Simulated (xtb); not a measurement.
**NbN2H5SO (SMILES [NH2][Nb]([NH2])([OH])=[S]) at GFN2-xTB**

Aim: the vertical ionisation energy of NbN2H5SO at GFN2-xTB, from 2 runs. 

The results are computed with xtb 6.7.1.

4 further runs of the same task are left out: 4 set aside as unsound or not needed.

### Step 1. The structure to begin with

NbN2H5SO: 10 atoms, total charge 0, spin state singlet. SMILES: `[NH2][Nb]([NH2])([OH])=[S]`. The shape is that of a PBE0-D4/def2-TZVP optimisation. This is one conformer, not always the lowest.

Bond lengths: N1–Nb2 1.965 Å, Nb2–N3 1.965 Å, Nb2–O4 1.897 Å, Nb2–S5 2.148 Å, N1–H6 1.009 Å, N1–H7 1.011 Å, N3–H8 1.009 Å, N3–H9 1.011 Å, O4–H10 0.958 Å. Some angles: N1–Nb2–N3 111.1°, N1–Nb2–O4 107.6°, N1–Nb2–S5 108.1°, N3–Nb2–O4 107.7°, N3–Nb2–S5 108.1°, O4–Nb2–S5 114.3°, Nb2–N1–H6 125.2°, Nb2–N1–H7 124.3°, Nb2–N3–H8 125.2°, Nb2–N3–H9 124.3°.

### Step 2. Energy and forces at GFN2-xTB

Input file coord:

```
$coord
     -2.898650902563     -0.061983016888     -1.684501867491  n
      0.176122474815      0.721308461770      0.245664396201  nb
      1.399720140510     -2.266159568651      2.081344353663  n
      2.716103358925      1.673352483356     -2.096840107885  o
     -0.740583668241      3.587456074990      2.969893577462  s
     -4.623592909122      0.677655788291     -1.350020343433  h
     -2.978964262860     -1.324509040750     -3.115024543833  h
      1.460569321723     -2.440203344729      3.978818355400  h
      1.992338253193     -3.876584172057      1.243439790004  h
      3.653974434576      3.212534411864     -2.267293404326  h
$end
```

The run is started by

```
xtb --chrg 0 --grad --gfn 2 -- coord > xtb.out 2> xtb.err
```

Log:

```text
* xtb version 6.7.1
   ID    Z sym.   atoms
    1    7 n      1, 3
    2   41 nb     2
    3    8 o      4
    4   16 s      5
    5    1 h      6-10

           -------------------------------------------------
          |                Calculation Setup                |
           -------------------------------------------------

          program call               : xtb --chrg 0 --grad --gfn 2 -- coord
          coordinate file            : coord
          omp threads                :                     1

           -------------------------------------------------
          |                 G F N 2 - x T B                 |
           -------------------------------------------------

      * Hamiltonian:
        H0-scaling (s, p, d)           1.850000    2.230000    2.230000
        zeta-weighting                 0.500000
      * Dispersion:
        s8                             2.700000
        a1                             0.520000
        a2                             5.000000
        s9                             5.000000
      * Repulsion:
        kExp                           1.500000    1.000000
        rExp                           1.000000
      * Coulomb:
        alpha                          2.000000
        third order                    shell-resolved
        anisotropic                    true
        a3                             3.000000
        a5                             4.000000
        cn-shift                       1.200000
        cn-exp                         4.000000
        max-rad                        5.000000

          ...................................................
          :                      SETUP                      :
          :.................................................:
          :  # basis functions                  37          :
          :  # atomic orbitals                  35          :
          :  # shells                           17          :
          :  # electrons                        32          :
          :  max. iterations                   250          :
          :  Hamiltonian                  GFN2-xTB          :
          :  restarted?                      false          :
          :  GBSA solvation                  false          :
          :  PC potential                    false          :
          :  electronic temp.          300.0000000     K    :
          :  accuracy                    1.0000000          :
          :  -> integral cutoff          0.2500000E+02      :
          :  -> integral neglect         0.1000000E-07      :
          :  -> SCF convergence          0.1000000E-05 Eh   :
          :  -> wf. convergence          0.1000000E-03 e    :
          :  Broyden damping             0.4000000          :
          :  net charge                          0          :
          :  unpaired electrons                  0          :
          ...................................................

 iter      E             dE          RMSdq      gap      omega  full diag
   1     16.2471035  0.162471E+02  0.346E+01    0.96       0.0  T
   2     -4.2852905 -0.205324E+02  0.288E+01    7.67       1.0  T
   3     -7.9829350 -0.369764E+01  0.199E+01    9.57       1.0  T
   4    -12.5366582 -0.455372E+01  0.221E+01    1.88       1.0  T
   5    -16.0368811 -0.350022E+01  0.102E+01    4.56       1.0  T
   6    -15.5305633  0.506318E+00  0.107E+01    5.05       1.0  T
   7    -17.2527785 -0.172222E+01  0.571E+00    3.63       1.0  T
   8    -17.1676780  0.851005E-01  0.616E+00    3.68       1.0  T
   9    -17.6406101 -0.472932E+00  0.265E+00    3.00       1.0  T
  10    -17.7094113 -0.688012E-01  0.165E+00    2.78       1.0  T
  11    -17.6449122  0.644991E-01  0.305E+00    2.44       1.0  T
  12    -17.3136542  0.331258E+00  0.507E+00    2.35       1.0  T
  13    -17.2107326  0.102922E+00  0.546E+00    2.32       1.0  T
  14    -17.6563713 -0.445639E+00  0.164E+00    2.73       1.0  T
  15    -17.7117462 -0.553749E-01  0.757E-01    2.89       1.0  T
  16    -17.6966804  0.150659E-01  0.108E+00    2.93       1.0  T
  17    -17.6952789  0.140143E-02  0.108E+00    2.95       1.0  T
  18    -17.7088598 -0.135808E-01  0.632E-01    2.90       1.0  T
  19    -17.7129706 -0.411087E-02  0.392E-01    2.88       1.0  T
  20    -17.7150952 -0.212456E-02  0.161E-01    2.86       1.0  T
  21    -17.7155342 -0.439023E-03  0.321E-02    2.84       1.0  T
  22    -17.7155508 -0.166042E-04  0.102E-02    2.84       3.1  T
  23    -17.7155508  0.313663E-07  0.647E-03    2.84       4.9  T
  24    -17.7155507  0.122915E-06  0.624E-03    2.84       5.1  T
  25    -17.7155512 -0.574984E-06  0.457E-04    2.84      69.1  T
  26    -17.7155512 -0.400476E-09  0.124E-04    2.84     254.7  T

   *** convergence criteria satisfied after 26 iterations ***

         #    Occupation            Energy/Eh            Energy/eV
      -------------------------------------------------------------
         1        2.0000           -0.7284231             -19.8214
       ...           ...                  ...                  ...
        10        2.0000           -0.4630137             -12.5992
        11        2.0000           -0.4626585             -12.5896
        12        2.0000           -0.4235458             -11.5253
        13        2.0000           -0.4031606             -10.9706
        14        2.0000           -0.4014036             -10.9227
        15        2.0000           -0.3925828             -10.6827
        16        2.0000           -0.3912025             -10.6452 (HOMO)
        17                         -0.2868728              -7.8062 (LUMO)
        18                         -0.2843779              -7.7383
        19                         -0.2441294              -6.6431
        20                         -0.2200097              -5.9868
        21                         -0.2117063              -5.7608
       ...                                ...                  ...
        35                          1.0230572              27.8388
      -------------------------------------------------------------
                  HL-Gap            0.1043297 Eh            2.8390 eV
             Fermi-level           -0.3390376 Eh           -9.2257 eV

 SCC (total)                   0 d,  0 h,  0 min,  0.015 sec
 SCC setup                      ...        0 min,  0.000 sec (  0.648%)
 Dispersion                     ...        0 min,  0.000 sec (  0.373%)
 classical contributions        ...        0 min,  0.000 sec (  0.071%)
 integral evaluation            ...        0 min,  0.001 sec (  8.544%)
 iterations                     ...        0 min,  0.011 sec ( 72.941%)
 molecular gradient             ...        0 min,  0.002 sec ( 16.736%)
 printout                       ...        0 min,  0.000 sec (  0.581%)

         :::::::::::::::::::::::::::::::::::::::::::::::::::::
         ::                     SUMMARY                     ::
         :::::::::::::::::::::::::::::::::::::::::::::::::::::
         :: total energy             -17.577041740488 Eh    ::
         :: gradient norm              0.067047089777 Eh/a0 ::
         :: HOMO-LUMO gap              2.838955914536 eV    ::
         ::.................................................::
         :: SCC energy               -17.715531821994 Eh    ::
         :: -> isotropic ES            0.067149271326 Eh    ::
         :: -> anisotropic ES         -0.001492889500 Eh    ::
         :: -> anisotropic XC          0.001381828014 Eh    ::
         :: -> dispersion             -0.006847176726 Eh    ::
         :: repulsion energy           0.138490081506 Eh    ::
         :: add. restraining           0.000000000000 Eh    ::
         :: total charge              -0.000000000000 e     ::
         :::::::::::::::::::::::::::::::::::::::::::::::::::::

           -------------------------------------------------
          |                Property Printout                |
           -------------------------------------------------

    * Orbital Energies and Occupations

         #    Occupation            Energy/Eh            Energy/eV
      -------------------------------------------------------------
         1        2.0000           -0.7284231             -19.8214
       ...           ...                  ...                  ...
         4        2.0000           -0.6277866             -17.0829
         5        2.0000           -0.5657440             -15.3947
         6        2.0000           -0.5339740             -14.5302
         7        2.0000           -0.5296310             -14.4120
         8        2.0000           -0.5159343             -14.0393
         9        2.0000           -0.4681130             -12.7380
        10        2.0000           -0.4630137             -12.5992
        11        2.0000           -0.4626585             -12.5896
        12        2.0000           -0.4235458             -11.5253
        13        2.0000           -0.4031606             -10.9706
        14        2.0000           -0.4014036             -10.9227
        15        2.0000           -0.3925828             -10.6827
        16        2.0000           -0.3912025             -10.6452 (HOMO)
        17                         -0.2868728              -7.8062 (LUMO)
        18                         -0.2843779              -7.7383
        19                         -0.2441294              -6.6431
        20                         -0.2200097              -5.9868
        21                         -0.2117063              -5.7608
        22                         -0.0713968              -1.9428
        23                          0.0091232               0.2483
        24                          0.0153515               0.4177
        25                          0.0303901               0.8270
        26                          0.0315558               0.8587
        27                          0.0652275               1.7749
       ...                                ...                  ...
        35                          1.0230572              27.8388
      -------------------------------------------------------------
                  HL-Gap            0.1043297 Eh            2.8390 eV
             Fermi-level           -0.3390376 Eh           -9.2257 eV

     #   Z          covCN         q      C6AA      α(0)
     1   7          2.503    -0.362    29.383     8.050
     2  41          3.189     0.369   338.317    38.306
     3   7          2.503    -0.362    29.383     8.050
     4   8          1.539    -0.487    22.695     6.426
     5  16          0.843    -0.229   148.801    20.633
     6   1          0.868     0.193     1.142     1.674
     7   1          0.869     0.186     1.177     1.699
     8   1          0.868     0.193     1.142     1.674
     9   1          0.869     0.186     1.177     1.699
    10   1          0.820     0.313     0.682     1.296

 Mol. C6AA /au·bohr⁶  :       2591.586758
 Mol. C8AA /au·bohr⁸  :     146403.684625
 Mol. α(0) /au        :         89.506275

Wiberg/Mayer (AO) data.
largest (>0.10) Wiberg bond orders for each atom

 ---------------------------------------------------------------------------
     #   Z sym  total        # sym  WBO       # sym  WBO       # sym  WBO
 ---------------------------------------------------------------------------
     1   7      3.313 --     2      1.270     7      0.909     6      0.901
     2  41      6.403 --     5      2.419     1      1.270     3      1.270
                             4      1.178
     3   7      3.313 --     2      1.270     9      0.909     8      0.901
     4   8      2.232 --     2      1.178    10      0.842
     5  16      2.659 --     2      2.419
     6   1      0.963 --     1      0.901
     7   1      0.965 --     1      0.909
     8   1      0.963 --     3      0.901
     9   1      0.965 --     3      0.909
    10   1      0.902 --     4      0.842
 ---------------------------------------------------------------------------

Topologies differ in total number of bonds
Writing topology from bond orders to xtbtopo.mol

molecular dipole:
                 x           y           z       tot (Debye)
 q only:       -0.196      -0.834      -0.264
   full:        0.252      -1.487      -1.159       4.836
molecular quadrupole (traceless):
                xx          xy          yy          xz          yz          zz
 q only:        2.656       1.802      -0.401       3.594      -5.185      -2.255
  q+dip:        4.958       3.061      -1.667       5.000      -9.069      -3.291
   full:        5.505       3.564      -2.104       4.674      -9.901      -3.401

           -------------------------------------------------
          | TOTAL ENERGY              -17.577041740488 Eh   |
          | GRADIENT NORM               0.067047089777 Eh/α |
          | HOMO-LUMO GAP               2.838955914536 eV   |
           -------------------------------------------------

------------------------------------------------------------------------
------------------------------------------------------------------------
 total:
 * wall-time:     0 d,  0 h,  0 min,  0.035 sec
 *  cpu-time:     0 d,  0 h,  0 min,  0.026 sec
 * ratio c/w:     0.738 speedup
 SCF:
 * wall-time:     0 d,  0 h,  0 min,  0.015 sec
 *  cpu-time:     0 d,  0 h,  0 min,  0.015 sec
 * ratio c/w:     0.996 speedup
```

Standard error:

```text
normal termination of xtb
```

Run time: 0.051 s. Hardware: 1 thread of Arm Neoverse N1, shared host.

(Part 1 of 2 ends here.)
